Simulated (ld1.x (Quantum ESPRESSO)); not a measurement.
# Tm: generating and testing a PAW potential

Task: generate the file, and judge it by its errors in other configurations, its logarithmic derivatives, its ghosts and its cutoff.

Method: ld1.x (Quantum ESPRESSO) 7.5, PBE, scalar-relativistic.

## Step 1: The design

Typed settings, in words:

```
element                 : thulium (Tm, Z = 69)
type                    : PAW
frozen core             : [Kr] 4d10
valence charge          : 23
reference configuration : 4f12 5s2 5p6 5d1 6s2 6p0
partial waves           : 5s (bound): rcut 1.70, rcutus 1.85 bohr; 6s (bound): rcut 1.70, rcutus 1.85 bohr; 5p (bound): rcut 2.55, rcutus 2.80 bohr; 6p (bound, empty): rcut 2.55, rcutus 2.80 bohr; 5d (bound): rcut 2.75, rcutus 3.65 bohr; 5d channel at 1.85 Ry: rcut 2.75, rcutus 3.65 bohr; 4f (bound): rcut 0.80, rcutus 0.95 bohr; 4f channel at 0.1 Ry: rcut 0.80, rcutus 0.95 bohr
local potential         : all-electron potential smoothed inside 1.90 bohr (lloc = -1)
core correction         : Bessel-smoothed model core, default radius (core density twice the valence density)
augmentation charge     : PSQ, radius 0.90 bohr
```

The nodes and maxima of the atom's own shells, from an earlier all-electron run, set the scale for the radii.

All-electron outer shells of the reference configuration (PBE, scalar-relativistic, ld1.x):

| shell | level (eV) | outermost node (bohr) | outermost maximum (bohr) |
| --- | --- | --- | --- |
| 4p | -333.90 | 0.26 | 0.49 |
| 4d | -178.99 | 0.24 | 0.50 |
| 5s | -57.66 | 0.59 | 1.08 |
| 5p | -30.39 | 0.63 | 1.24 |
| 4f | -9.57 | – | 0.49 |
| 6s | -4.49 | 1.46 | 3.17 |
| 5d | -1.97 | 0.71 | 1.87 |
| 6p | -1.34 | 1.78 | 4.39 |

## Step 2: Generating the potential

Input file Tm.in:

```
 &input
   title='Tm', zed=69., rel=1, dft='PBE', iswitch=3,
   config='[Xe] 4f12 5d1 6s2 6p0',
   nld=4, rlderiv=3.95, eminld=-6.0, emaxld=5.0, deld=0.02
 /
 &inputp
   pseudotype=3, lpaw=.true., tm=.true., lloc=-1, rcloc=1.90,
   nlcc=.true., new_core_ps=.true.,
   which_augfun='PSQ', rmatch_augfun=0.90,
   file_pseudopw='Tm.UPF', file_wfcaegen='ae.wfc', file_wfcncgen='nc.wfc', file_beta='beta', file_chi='chi', file_wfcusgen='us.wfc'
 /
8
5S  1  0   2.00   0.00  1.70  1.85  0.0
6S  2  0   2.00   0.00  1.70  1.85  0.0
5P  2  1   6.00   0.00  2.55  2.80  0.0
6P  3  1   0.00   0.00  2.55  2.80  0.0
5D  3  2   1.00   0.00  2.75  3.65  0.0
5D  3  2   0.00   1.85  2.75  3.65  0.0
4F  4  3  12.00   0.00  0.80  0.95  0.0
4F  4  3   0.00   0.10  0.80  0.95  0.0
 &test
   configts(1)='4f12 5s2 5p6 5d1 6s2 6p0'
 /
```

The run is started by

```
ld1.x < Tm.in > Tm.out
```

What the program wrote to Tm.out (without the banner and most projector matrices):

```text
     Program LD1 v.7.5
     --------------------------- All-electron run ----------------------------

     Tm
     scalar relativistic calculation

     atomic number is 69.00
     dft =PBE   lsd =0 sic =0 latt =0  beta=0.20 tr2=1.0E-14
     Exchange-correlation= PBE
                           (   1   4   3   4   0   0   0)
     mesh =1269 r(mesh) = 101.07810 a.u. xmin = -7.00 dx = 0.01250
     1 Ry =  13.60569312 eV, c = 137.03599908

     n l     nl                  e(Ry)          e(Ha)          e(eV)
     1 0     1S 1( 2.00)     -4358.3698     -2179.1849    -59298.6417
     2 0     2S 1( 2.00)      -735.7660      -367.8830    -10010.6061
     2 1     2P 1( 6.00)      -649.6279      -324.8139     -8838.6378
     3 0     3S 1( 2.00)      -165.8262       -82.9131     -2256.1799
     3 1     3P 1( 6.00)      -139.7481       -69.8741     -1901.3703
     4 0     4S 1( 2.00)       -33.1176       -16.5588      -450.5878
     4 1     4P 1( 6.00)       -24.5410       -12.2705      -333.8978
     3 2     3D 1(10.00)      -107.5734       -53.7867     -1463.6101
     5 0     5S 1( 2.00)        -4.2380        -2.1190       -57.6612
     5 1     5P 1( 6.00)        -2.2334        -1.1167       -30.3868
     4 2     4D 1(10.00)       -13.1553        -6.5776      -178.9867
     4 3     4F 1(12.00)        -0.7031        -0.3515        -9.5660
     5 2     5D 1( 1.00)        -0.1450        -0.0725        -1.9725
     6 0     6S 1( 2.00)        -0.3301        -0.1651        -4.4918
     6 1     6P 1( 0.00)        -0.0982        -0.0491        -1.3363

     final scf error:  7.2E-15 reached in  29 iterations

     Etot =  -27134.584776 Ry,  -13567.292388 Ha, -369184.833484 eV

     Ekin =   29498.032809 Ry,   14749.016404 Ha,  401341.182130 eV
     Encl =  -66664.923321 Ry,  -33332.461660 Ha, -907022.488769 eV
     Eh   =   10601.799770 Ry,    5300.899885 Ha,  144244.834216 eV
     Exc  =    -569.494034 Ry,    -284.747017 Ha,   -7748.361060 eV

     normalization and overlap integrals

     s(1S/1S) =  1.000000  <r> =   0.0200  <r2> =    0.0005  r(max) =   0.0126
     s(2S/2S) =  1.000000  <r> =   0.0849  <r2> =    0.0085  r(max) =   0.0718
     s(2P/2P) =  1.000000  <r> =   0.0754  <r2> =    0.0069  r(max) =   0.0588
     s(3S/3S) =  1.000000  <r> =   0.2210  <r2> =    0.0558  r(max) =   0.2026
     s(3P/3P) =  1.000000  <r> =   0.2203  <r2> =    0.0563  r(max) =   0.2001
     s(4S/4S) =  1.000000  <r> =   0.4974  <r2> =    0.2793  r(max) =   0.4623
     s(4P/4P) =  1.000000  <r> =   0.5277  <r2> =    0.3169  r(max) =   0.4860
     s(3D/3D) =  1.000000  <r> =   0.1999  <r2> =    0.0469  r(max) =   0.1638
     s(5S/5S) =  1.000000  <r> =   1.2134  <r2> =    1.6581  r(max) =   1.0815
     s(5P/5P) =  1.000000  <r> =   1.4377  <r2> =    2.3551  r(max) =   1.2410
     s(4D/4D) =  1.000000  <r> =   0.5699  <r2> =    0.3770  r(max) =   0.4983
     s(4F/4F) =  1.000000  <r> =   0.7581  <r2> =    0.7640  r(max) =   0.4921
     s(5D/5D) =  1.000000  <r> =   2.8883  <r2> =   10.6263  r(max) =   1.8746
     s(6S/6S) =  1.000000  <r> =   3.7391  <r2> =   15.9473  r(max) =   3.1689
     s(6P/6P) =  1.000000  <r> =   5.4597  <r2> =   34.6531  r(max) =   4.3859

     ------------------------ End of All-electron run ------------------------

     --------------------- Generating PAW atomic setup --------------------

      Generating local potential from pseudized AE potential:
      Matching radius rcloc =   1.9000

      Local pseudo, rcloc= 1.898 Estimated cut-off energy=     6.96 Ry

      Computing core charge for nlcc:

       r > 0.65 : true rho core
      Core charge pseudized with two Bessel functions
      Integrated core pseudo-charge :  27.19
      Wfc-us  5S rcutus= 1.851  Estimated cut-off energy=    15.86 Ry
      Wfc-us  6S rcutus= 1.851  Estimated cut-off energy=    31.45 Ry
      Wfc-us  5P rcutus= 2.832  Estimated cut-off energy=    11.02 Ry
      Wfc-us  6P rcutus= 2.832  Estimated cut-off energy=    20.70 Ry
      Wfc-us  5D rcutus= 3.636  Estimated cut-off energy=     8.75 Ry
      Wfc-us  5D rcutus= 3.636  Estimated cut-off energy=     9.20 Ry
      Wfc-us  4F rcutus= 0.943  Estimated cut-off energy=   177.31 Ry
      Wfc-us  4F rcutus= 0.943  Estimated cut-off energy=   182.93 Ry

     Required augmentation: PSQ   radius:    0.900000

     Q pseudized with Bessel functions
     Expected ecutrho=     733.9937 due to l1=  3   l2=  3

     Estimated PAW energy = -945.829502 Ryd

     The PAW screened D coefficients
     6.80215     2.69336     0.00000     0.00000     0.00000     0.00000
     0.00000     0.00000
     2.69336     0.98103     0.00000     0.00000     0.00000     0.00000
     0.00000     0.00000
     0.00000     0.00000    -1.21149     0.85124     0.00000     0.00000
     0.00000     0.00000
     0.00000     0.00000     0.85124     0.75546     0.00000     0.00000
     0.00000     0.00000
     0.00000     0.00000     0.00000     0.00000    -0.12654     0.05330
     0.00000     0.00000
     0.00000     0.00000     0.00000     0.00000     0.05330     0.27075
     0.00000     0.00000
     0.00000     0.00000     0.00000     0.00000     0.00000     0.00000
   -10.95990    -6.12580
     0.00000     0.00000     0.00000     0.00000     0.00000     0.00000
    -6.12580    -3.43776

     The PAW descreened D coefficients (US)
     0.18745    -0.32355     0.00000     0.00000     0.00000     0.00000
     0.00000     0.00000
    -0.32355    -0.34544     0.00000     0.00000     0.00000     0.00000
     0.00000     0.00000
     0.00000     0.00000     5.74939    -0.13317     0.00000     0.00000
     0.00000     0.00000
     0.00000     0.00000    -0.13317    -1.66746     0.00000     0.00000
     0.00000     0.00000
     0.00000     0.00000     0.00000     0.00000     1.67886     1.48587
     0.00000     0.00000
     0.00000     0.00000     0.00000     0.00000     1.48587     1.21745
     0.00000     0.00000
     0.00000     0.00000     0.00000     0.00000     0.00000     0.00000
    -3.36229    -1.59609
     0.00000     0.00000     0.00000     0.00000     0.00000     0.00000
    -1.59609    -0.73194

     ------------------- End of pseudopotential generation -------------------

     [... the all-electron block is printed once more ...]


     Computing logarithmic derivative in   3.94387
     Computing logarithmic derivative in   3.94387
     Computing the partial wave expansion
     R is outside the sphere for l=    0 j= 0.00
     R is outside the sphere for l=    0 j= 0.00
     R is outside the sphere for l=    1 j= 0.00
     R is outside the sphere for l=    1 j= 0.00
     R is outside the sphere for l=    2 j= 0.00
     R is outside the sphere for l=    2 j= 0.00
     R is outside the sphere for l=    3 j= 0.00
     R is outside the sphere for l=    3 j= 0.00

     ---------------------- Testing the pseudopotential ----------------------

     Tm
     scalar relativistic calculation

     atomic number is 69.00   valence charge is 23.00
     dft = SLA  PW   PBX  PBC   lsd =0 sic =0 latt =0  beta=0.20 tr2=1.0E-14
     mesh =1269 r(mesh) = 101.07810 xmin = -7.00 dx = 0.01250

     n l     nl             e AE (Ry)        e PS (Ry)    De AE-PS (Ry)
     4 3     4F   1(12.00)       -0.70309       -0.70309        0.00000
     1 0     5S   1( 2.00)       -4.23802       -4.23794       -0.00008
     2 1     5P   1( 6.00)       -2.23339       -2.23341        0.00002
     3 2     5D   1( 1.00)       -0.14497       -0.14497        0.00000
     2 0     6S   1( 2.00)       -0.33014       -0.33012       -0.00002
     3 1     6P   1( 0.00)       -0.09821       -0.09822        0.00000

     eps = 8.4E-15  iter =  9

     Etot =  -27134.584776 Ry,  -13567.292388 Ha, -369184.833484 eV
     Etotps =  -945.829470 Ry,    -472.914735 Ha,  -12868.665513 eV

     Ekin =     796.113714 Ry,     398.056857 Ha,   10831.678880 eV
     Encl =   -1587.800517 Ry,    -793.900258 Ha,  -21603.126572 eV
     Ehrt =     415.349327 Ry,     207.674664 Ha,    5651.115483 eV
     Ecxc =    -569.491994 Ry,    -284.745997 Ha,   -7748.333304 eV
     (Ecc =    -114.753576 Ry,     -57.376788 Ha,   -1561.301943 eV)

     ---------------------- End of pseudopotential test ----------------------
```

Run time: 3.8 s. Hardware: 1 thread of Neoverse-V1, shared host. (Generation and the later configuration tests together.)

Partial waves on a coarse radial grid (AE all-electron, PS pseudo):

| r (bohr) | 4f AE | 4f PS | 5d AE | 5d PS |
| --- | --- | --- | --- | --- |
| 0.182 | 0.4427 | 0.0285 | 0.1027 | 0.0008 |
| 0.365 | 1.0626 | 0.3095 | -0.2158 | 0.0063 |
| 0.548 | 1.1513 | 0.7938 | -0.1838 | 0.0206 |
| 0.730 | 1.0033 | 0.9686 | 0.0230 | 0.0462 |
| 0.912 | 0.8166 | 0.8167 | 0.2304 | 0.0841 |
| 1.095 | 0.6497 | 0.6497 | 0.3894 | 0.1340 |
| 1.277 | 0.5145 | 0.5145 | 0.4953 | 0.1927 |
| 1.460 | 0.4070 | 0.4070 | 0.5593 | 0.2570 |
| 1.642 | 0.3233 | 0.3233 | 0.5918 | 0.3214 |
| 1.825 | 0.2576 | 0.2576 | 0.6031 | 0.3817 |
| 2.007 | 0.2066 | 0.2066 | 0.6001 | 0.4330 |
| 2.190 | 0.1663 | 0.1663 | 0.5879 | 0.4725 |
| 2.372 | 0.1348 | 0.1348 | 0.5703 | 0.4980 |
| 2.555 | 0.1097 | 0.1097 | 0.5494 | 0.5095 |
| 2.738 | 0.0898 | 0.0898 | 0.5268 | 0.5083 |
| 2.920 | 0.0739 | 0.0739 | 0.5037 | 0.4971 |
| 3.102 | 0.0611 | 0.0611 | 0.4803 | 0.4789 |
| 3.285 | 0.0506 | 0.0506 | 0.4568 | 0.4568 |
| 3.468 | 0.0421 | 0.0421 | 0.4335 | 0.4336 |
| 3.650 | 0.0351 | 0.0351 | 0.4107 | 0.4107 |
| 3.832 | 0.0294 | 0.0294 | 0.3884 | 0.3884 |
| 4.015 | 0.0246 | 0.0246 | 0.3664 | 0.3664 |
| 4.198 | 0.0206 | 0.0206 | 0.3451 | 0.3451 |
| 4.380 | 0.0173 | 0.0173 | 0.3247 | 0.3247 |
| 4.562 | 0.0145 | 0.0145 | 0.3050 | 0.3050 |
| 4.745 | 0.0122 | 0.0122 | 0.2861 | 0.2861 |

(Part 1 of 2 ends here.)
